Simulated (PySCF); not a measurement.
# AgF₆ (-3): ligand-field states, part 2 of 2

PySCF 2.14.0. Atoms count from 0. The steps go on from the part before.

## (7) Ligand-field states: state-averaged CASSCF (bond length × 1.05) in water

What the job is given:

```
{"job": {"kind": "lf", "basis": {"metal": "x2c-TZVPall", "ligand": "x2c-SVPall"}, "nevpt": true, "solvent": "water", "reuse": true}, "charge": -3, "metal": "Ag", "open_shell": "d8"}
Ag     0.000000     0.000000     0.000000
F      0.000000     0.000000     2.152500
F      0.000000     0.000000    -2.152500
F      2.152500     0.000000     0.000000
F     -2.152500     0.000000     0.000000
F      0.000000     2.152500     0.000000
F     -0.000000    -2.152500     0.000000
```

Method: state-averaged CASSCF of the metal d shell, SC-NEVPT2 on the averaged canonical orbitals, state-interaction spin-orbit coupling.

Log:

```text
basis functions 147, electrons 104, active (8e, 5o)
start from the orbitals of the previous structure
stage 1: DIIS on the effective Fock matrix, level shift 0.30
cycle   1  E = -5909.5055282757  dE = -5.910e+03  max|g| = 2.401e+00
cycle   2  E = -5909.7113456819  dE = -2.058e-01  max|g| = 1.109e-01
cycle   3  E = -5909.7190092976  dE = -7.664e-03  max|g| = 2.877e-02
cycle   4  E = -5909.7197975550  dE = -7.883e-04  max|g| = 1.397e-02
cycle   5  E = -5909.7199958112  dE = -1.983e-04  max|g| = 8.244e-03
cycle   6  E = -5909.7200361584  dE = -4.035e-05  max|g| = 4.406e-03
cycle   7  E = -5909.7200664322  dE = -3.027e-05  max|g| = 3.574e-03
cycle   8  E = -5909.7200216623  dE =  4.477e-05  max|g| = 3.831e-03
cycle   9  E = -5909.7200096254  dE =  1.204e-05  max|g| = 3.047e-03
cycle  10  E = -5909.7199909850  dE =  1.864e-05  max|g| = 3.414e-03
cycle  11  E = -5909.7199377170  dE =  5.327e-05  max|g| = 4.274e-03
cycle  12  E = -5909.7196071265  dE =  3.306e-04  max|g| = 8.241e-03
cycle  13  E = -5909.7185570674  dE =  1.050e-03  max|g| = 1.398e-02
cycle  14  E = -5909.7142088471  dE =  4.348e-03  max|g| = 2.558e-02
cycle  15  E = -5909.7008866879  dE =  1.332e-02  max|g| = 4.368e-02
stage 2: quasi-Newton rotations from the point of smallest gradient
cycle  17  E = -5909.7200623653  dE = -5.274e-05  max|g| = 4.546e-03
cycle  18  E = -5909.7200832190  dE = -2.085e-05  max|g| = 1.015e-03
cycle  19  E = -5909.7200841910  dE = -9.721e-07  max|g| = 2.322e-04
cycle  20  E = -5909.7200842833  dE = -9.233e-08  max|g| = 7.631e-05
cycle  21  E = -5909.7200842891  dE = -5.709e-09  max|g| = 1.983e-05
cycle  22  E = -5909.7200842896  dE = -5.848e-10  max|g| = 7.654e-06
converged average energy = -5909.7200842896

 mult deg   label        CASSCF/cm-1   NEVPT2/cm-1
   3   1   3A2g                0.0           0.0
   1   2   1Eg             12418.6        9574.4
   1   1   1A1g            22065.2       18366.0
   3   3   3T2g            13716.0       21042.9
   3   3   3T1g            21078.4       28773.4
   1   3   1T2g            25659.7       31080.9
   1   3   1T1g            29878.1       34393.5
   3   3   3T1g            33363.6       44368.9
   1   3   1T2g            43911.1       55445.1
   1   2   1Eg             43837.6       55499.7
   1   1   1A1g            65776.4       70589.6

spin-orbit levels / cm-1
      0.00  x3  3A2g 0.99
   9375.53  x2  1Eg 0.97
  18207.64  x1  1A1g 0.95 3T1g 0.05
  20481.97  x2  3T2g 0.91 3T1g 0.07
  20547.70  x3  3T2g 0.96 3T1g 0.03
  21600.44  x3  3T2g 0.95
  22248.67  x1  3T2g 1.00
  28295.49  x1  3T1g 0.94 1A1g 0.05
  28643.54  x3  3T1g 0.94 3T2g 0.04
  29726.45  x3  3T1g 0.95
  30148.32  x2  3T1g 0.91 3T2g 0.06
  31134.15  x3  1T2g 0.94 3T1g 0.03
  34931.60  x3  1T1g 0.97
  44577.83  x1  3T1g 0.97
  44836.33  x2  3T1g 0.99
  44899.78  x3  3T1g 0.99
  45069.17  x3  3T1g 0.95 1T2g 0.03
  56036.42  x3  1T2g 0.98
  56066.93  x2  1Eg 0.99
  71460.83  x1  1A1g 0.98
```

Wall time 11 s (1 thread of Intel Xeon Platinum 8375C at 2.90GHz, shared host); peak memory 0.38 GiB.

Warnings kept with the result: strongly covalent, metal-shell active space is small for this complex.

Key values:

```
             quantity      value
spin-orbit constant ζ  1671 cm⁻¹
```

Powder susceptibility:

```
T (K)  χT (cm³ K/mol)  μ(eff)
    2           1.221    3.12
   20           1.222    3.13
  100           1.227    3.13
  300           1.238    3.15
```

## (8) Ligand-field states: state-averaged CASSCF (bond length × 1.09) in water

What the job is given:

```
{"job": {"kind": "lf", "basis": {"metal": "x2c-TZVPall", "ligand": "x2c-SVPall"}, "nevpt": true, "solvent": "water", "reuse": true}, "charge": -3, "metal": "Ag", "open_shell": "d8"}
Ag     0.000000     0.000000     0.000000
F      0.000000     0.000000     2.234500
F      0.000000     0.000000    -2.234500
F      2.234500     0.000000     0.000000
F     -2.234500     0.000000     0.000000
F      0.000000     2.234500     0.000000
F     -0.000000    -2.234500     0.000000
```

Level: state-averaged CASSCF of the metal d shell, SC-NEVPT2 on the averaged canonical orbitals, state-interaction spin-orbit coupling.

Log:

```text
basis functions 147, electrons 104, active (8e, 5o)
start from the orbitals of the previous structure
stage 1: DIIS on the effective Fock matrix, level shift 0.30
cycle   1  E = -5909.4152391561  dE = -5.909e+03  max|g| = 2.776e+00
cycle   2  E = -5909.6829433073  dE = -2.677e-01  max|g| = 1.266e-01
cycle   3  E = -5909.6935073182  dE = -1.056e-02  max|g| = 3.464e-02
cycle   4  E = -5909.6945692056  dE = -1.062e-03  max|g| = 1.935e-02
cycle   5  E = -5909.6948997001  dE = -3.305e-04  max|g| = 1.239e-02
cycle   6  E = -5909.6943599025  dE =  5.398e-04  max|g| = 1.877e-02
cycle   7  E = -5909.6875390867  dE =  6.821e-03  max|g| = 4.971e-02
cycle   8  E = -5909.6458643188  dE =  4.167e-02  max|g| = 1.489e-01
cycle   9  E = -5909.5508467955  dE =  9.502e-02  max|g| = 2.795e-01
cycle  10  E = -5909.4096516911  dE =  1.412e-01  max|g| = 4.059e-01
cycle  11  E = -5909.3599269467  dE =  4.972e-02  max|g| = 4.397e-01
cycle  12  E = -5909.3562460733  dE =  3.681e-03  max|g| = 4.420e-01
cycle  13  E = -5909.3575696426  dE = -1.324e-03  max|g| = 4.386e-01
cycle  14  E = -5909.3653925015  dE = -7.823e-03  max|g| = 4.259e-01
cycle  15  E = -5909.3765951575  dE = -1.120e-02  max|g| = 4.091e-01
stage 2: quasi-Newton rotations from the point of smallest gradient
cycle  17  E = -5909.6951652282  dE = -2.655e-04  max|g| = 5.338e-03
cycle  18  E = -5909.6952135714  dE = -4.834e-05  max|g| = 4.843e-03
cycle  19  E = -5909.6952272277  dE = -1.366e-05  max|g| = 5.481e-04
cycle  20  E = -5909.6952275901  dE = -3.625e-07  max|g| = 1.672e-04
cycle  21  E = -5909.6952276748  dE = -8.468e-08  max|g| = 8.507e-05
cycle  22  E = -5909.6952276797  dE = -4.849e-09  max|g| = 2.643e-05
cycle  23  E = -5909.6952276802  dE = -5.493e-10  max|g| = 3.135e-06
converged average energy = -5909.6952276802

 mult deg   label        CASSCF/cm-1   NEVPT2/cm-1
   3   1   3A2g                0.0           0.0
   1   2   1Eg             12122.6        9194.9
   1   1   1A1g            21378.1       17826.9
   3   3   3T2g            11613.4       20217.2
   3   3   3T1g            18499.7       28095.0
   1   3   1T2g            23301.8       30014.6
   1   3   1T1g            27502.8       33218.7
   3   3   3T1g            29920.4       42437.4
   1   3   1T2g            40236.5       53811.1
   1   2   1Eg             40143.6       53882.2
   1   1   1A1g            62266.7       68445.5

spin-orbit levels / cm-1
      0.00  x3  3A2g 0.99
   8998.48  x2  1Eg 0.97
  17685.38  x1  1A1g 0.95 3T1g 0.05
  19658.70  x2  3T2g 0.91 3T1g 0.07
  19716.37  x3  3T2g 0.96 3T1g 0.03
  20778.84  x3  3T2g 0.95
  21427.56  x1  3T2g 1.00
  27433.93  x1  3T1g 0.94 1A1g 0.05
  27869.73  x3  3T1g 0.93 3T2g 0.04
  29161.70  x3  3T1g 0.96
  29572.11  x2  3T1g 0.91 3T2g 0.06
  30029.10  x3  1T2g 0.95 3T1g 0.04
  33787.09  x3  1T1g 0.96 3T1g 0.03
  42810.73  x1  3T1g 0.97
  42812.87  x2  3T1g 0.99
  43052.60  x3  3T1g 0.99
  43088.66  x3  3T1g 0.94 1T2g 0.04
  54395.19  x3  1T2g 0.98
  54452.33  x2  1Eg 0.99
  69332.22  x1  1A1g 0.98
```

It took 11 s on 1 thread of Intel Xeon Platinum 8375C at 2.90GHz, shared host; peak memory 0.38 GiB.

Warnings kept with the result: strongly covalent, metal-shell active space is small for this complex.

Key values:

```
             quantity      value
spin-orbit constant ζ  1655 cm⁻¹
```

Powder susceptibility:

```
T (K)  χT (cm³ K/mol)  μ(eff)
    2           1.226    3.13
   20           1.227    3.13
  100           1.232    3.14
  300           1.243    3.15
```

## (9) Ligand field across the series

From the NEVPT2 states (cm⁻¹; the spread is that of the fitted one-electron ligand-field levels):

```
step             setting  ground state    next state  orbital spread  Racah B     ζ  μ(eff), 300 K
   2            as given          3A2g   1Eg at 9868           21476      971  1682           3.12
   3  bond length × 0.92          3A2g  1Eg at 10016           28925      875  1686           3.05
   4  bond length × 0.95          3A2g  1Eg at 10000           25634      914  1686           3.08
   5  bond length × 0.98          3A2g   1Eg at 9938           22954      950  1685           3.10
   6  bond length × 1.02          3A2g   1Eg at 9770           20222      990  1679           3.13
   7  bond length × 1.05          3A2g   1Eg at 9574           18730     1012  1671           3.15
   8  bond length × 1.09          3A2g   1Eg at 9195           17423     1034  1655           3.15
```

## (10) What came out

This closing draws on all 2 parts.

```
                                                         quantity       value
   spin-orbit constant ζ (step 2, state-averaged CASSCF in water)   1682 cm⁻¹
ground multiplicity, μ(eff) at 300 K (step 2, 6 donors at 2.05 Å)  3, 3.12 μB
ground multiplicity, μ(eff) at 300 K (step 3, 6 donors at 1.89 Å)  3, 3.05 μB
ground multiplicity, μ(eff) at 300 K (step 4, 6 donors at 1.95 Å)  3, 3.08 μB
ground multiplicity, μ(eff) at 300 K (step 5, 6 donors at 2.01 Å)  3, 3.10 μB
ground multiplicity, μ(eff) at 300 K (step 6, 6 donors at 2.09 Å)  3, 3.13 μB
ground multiplicity, μ(eff) at 300 K (step 7, 6 donors at 2.15 Å)  3, 3.15 μB
ground multiplicity, μ(eff) at 300 K (step 8, 6 donors at 2.23 Å)  3, 3.15 μB
```

In words: In step 2, χT goes from 1.20 at 2 K to 1.22 cm³ K/mol at 300 K: nearly flat, so one level governs the whole range. The spread of the ligand-field levels runs from 17423 cm⁻¹ (bond length × 1.09) to 28925 cm⁻¹ (bond length × 0.92); μ(eff) at 300 K: 3.05 to 3.15 μB. The bonding is strongly covalent, and an active space of the metal's shell alone is small for it, so these values are rough.
